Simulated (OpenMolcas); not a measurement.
# C6F6 (hexafluorobenzene): CASPT2(6,6)/ANO-XS-VDZ (DKH2, RICD fitting, ipea shift 0.25 Eh, pt2 variant SS)

We compute a single-point energy of C6F6 (hexafluorobenzene). 

Program for the calculation: OpenMolcas 26.06.

## Step 1: The system as given

The species is C6F6 (12 atoms), meant as a singlet with charge 0. As SMILES, `Fc1c(F)c(F)c(F)c(F)c1F`. Geometry: relaxed at GFN2-xTB.

Bond lengths: F1–C2 1.330 Å, C2–C3 1.393 Å, C3–F4 1.330 Å, C3–C5 1.393 Å, C5–F6 1.329 Å, C5–C7 1.393 Å, C7–F8 1.330 Å, C7–C9 1.393 Å, C9–F10 1.329 Å, C2–C11 1.393 Å, C9–C11 1.393 Å, C11–F12 1.330 Å. Some angles: F1–C2–C3 120.0°, F1–C2–C11 120.0°, C3–C2–C11 120.0°, C2–C3–F4 120.1°, C2–C3–C5 120.0°, F4–C3–C5 119.9°, C3–C5–F6 120.0°, C3–C5–C7 120.0°, F6–C5–C7 120.1°, C5–C7–F8 119.9°.

## Step 2: The energy at CASPT2(6,6)/ANO-XS-VDZ (DKH2, RICD fitting, ipea shift 0.25 Eh, pt2 variant SS)

The input, step3.input:

```
&GATEWAY
Coord
12
bohr
F      3.43389693    -3.25238874    -2.02597538
C      1.75646264    -1.66422511    -1.03660927
C     -0.04971869    -0.52836742    -2.57811556
F     -0.09913503    -1.03103457    -5.03955942
C     -1.80729627     1.13517738    -1.54163857
F     -3.53085878     2.21785817    -3.01354625
C     -1.75610359     1.66318576     1.03657147
F     -3.43376465     3.25208638     2.02503052
C      0.05062576     0.52927449     2.57938167
F      0.09885157     1.03434159     5.03997516
C      1.80635141    -1.13580099     1.54167637
F      3.53066980    -2.22010694     3.01279036
Basis=ANO-XS-VDZ
Group=NoSym
RICD
&SEWARD
Relativistic=R02E00
&RASSCF
FileOrb=$CurrDir/step2.RasOrb
Spin=1
Nactel=6 0 0
Inactive=42
Ras2=6
OrbListing=Nothing
OrbAppear=Compact
&CASPT2
Imaginary=0.2
```

Started as:

```
$ export MOLCAS_MEM=1860
$ pymolcas step3.input > step3.log
```

The program printed:

```text
--- Start Module: gateway ---
[...]
--- Stop Module: gateway /rc=_RC_ALL_IS_WELL_ ---
[...]
      Basis functions          108
[...]
--- Start Module: rasscf ---
[...]
      Number of active orbitals                  6
[...]
      Spin quantum number                      0.0
[...]
      Active orbitals                            6
[...]
      Number of CSFs                           175
[...]
      Number of root(s) required                 1
[...]
      Convergence after  4 iterations
[...]
      printout of CI-coefficients larger than  0.05 for root  1
      energy=    -824.178411
      conf/sym  111111     Coeff  Weight
             1  222000  -0.93397 0.87229
            11  220200   0.15576 0.02426
            18  2udud0   0.12744 0.01624
            26  u2du0d  -0.11752 0.01381
            31  202020   0.15563 0.02422
            39  ud20ud  -0.11752 0.01381
[...]
      Natural orbitals and occupation numbers for root  1
      sym 1:   1.955249   1.889937   1.889855   0.110919   0.110842   0.043197
      ************************************************************************************************************************
      *                                                    Final results                                                     *
[...]
::    RASSCF root number  1 Total energy:   -824.17841066
[...]
      Total electronic charge=   90.000000
      Total            charge=   -0.000000
[...]
      Dipole Moment (debye):
      Origin of the operator (angstrom)=   -0.0000    0.0000   -0.0000
                   X=  4.9786E-05               Y= -3.5943E-04               Z=  1.4492E-03           Total=  1.4939E-03
      Quadrupole Moment (debye*angstrom):
[...]
--- Stop Module: rasscf /rc=_RC_ALL_IS_WELL_ ---
[...]
--- Start Module: caspt2 ---
[...]
      E2 (Variational):          -1.0829245696
      Total energy:            -825.2613352291
[...]
      Reference weight:           0.75623
[...]
::    CASPT2 Root  1     Total energy:   -825.26133523
[...]
--- Stop Module: caspt2 /rc=_RC_ALL_IS_WELL_ ---
[...]
```

It took 7.8 s on 1 thread of Arm Neoverse V2, shared host; peak memory 0.084 GiB.

## Step 3: Results

At CASPT2(6,6)/ANO-XS-VDZ (DKH2, RICD fitting, ipea shift 0.25 Eh, pt2 variant SS), 12 core orbitals frozen:

| quantity | value |
| --- | --- |
| total energy | -825.26134 Eh |
| dipole moment (CASSCF density) | 0.00 D |

What this shows: Mulliken charges of the CASSCF density run from -0.32 on F8 to +0.32 on C2; they depend strongly on the basis.
